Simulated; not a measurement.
# MnRh: the cost of one run

Program: an electronic-structure code. Level of theory: DFT, PBE, PAW with the program's default frozen-core files, scalar-relativistic. These are calculated values, not measurements.

### Step 1. The structure to begin with

The structure is cubic, space group Pm-3m (No. 221). Conventional cell: a = 3.044 Å, b = 3.044 Å, c = 3.044 Å, α = 90.00°, β = 90.00°, γ = 90.00°. Around Mn (site symmetry m-3m) lie 8 Rh at 2.64 Å. Rh (site symmetry m-3m) is surrounded by 8 Mn at 2.64 Å.

Structure file:

```cif
data_structure
_symmetry_space_group_name_H-M 'Pm-3m'
_symmetry_Int_Tables_number 221
_cell_length_a 3.0440
_cell_length_b 3.0440
_cell_length_c 3.0440
_cell_angle_alpha 90.000
_cell_angle_beta 90.000
_cell_angle_gamma 90.000
_cell_volume 28.21
loop_
_atom_site_label
_atom_site_type_symbol
_atom_site_symmetry_multiplicity
_atom_site_Wyckoff_symbol
_atom_site_fract_x
_atom_site_fract_y
_atom_site_fract_z
_atom_site_occupancy
Mn1 Mn 1 a 0.00000 0.00000 0.00000 1
Rh1 Rh 1 b 0.50000 0.50000 0.50000 1
```

The file gives the conventional cell by its symmetry; the runs use the cell typed in the input.

In patterns such as +-, the signs follow the magnetic atoms in the order of the input.

Atoms are numbered in the order of the input: Mn1, Mn2, Rh3, Rh4.

### Step 2. Parallel moments, PAW

input.yaml reads:

```yaml
crystal:
  lattice:
    - [3.044, 0.0, 0.0]
    - [0.0, 3.044, 0.0]
    - [0.0, 0.0, 6.088]
  atoms:
    - { symbol: Mn, position: [0.0, 0.0, 0.0], spin: 4.0 }
    - { symbol: Mn, position: [0.0, 0.0, 0.5], spin: 4.0 }
    - { symbol: Rh, position: [0.5, 0.5, 0.25] }
    - { symbol: Rh, position: [0.5, 0.5, 0.75] }
magnetization:
  spin_polarized: true
kpoints:
  mp_grid: { grid: [12, 12, 6] }
scf:
  occupations: { method: fermi_dirac, width: 0.05 }
  lower_state_search: "off"
hamiltonian:
  xc: pbe
  pseudopotentials: { kind: paw }
output:
  forces: true
  stress: true
  eigenvalues: true
```

Launch:

```
> dft run input.yaml --threads 2 --pin off --max-ram 6144MiB --backend cpu --events-out ev --progress --plain --runs-dir out
```

Q: Estimate wall time and peak memory on 2 threads of Arm Neoverse V1, shared host.

About 23 s, with a peak of 0.62 GiB.
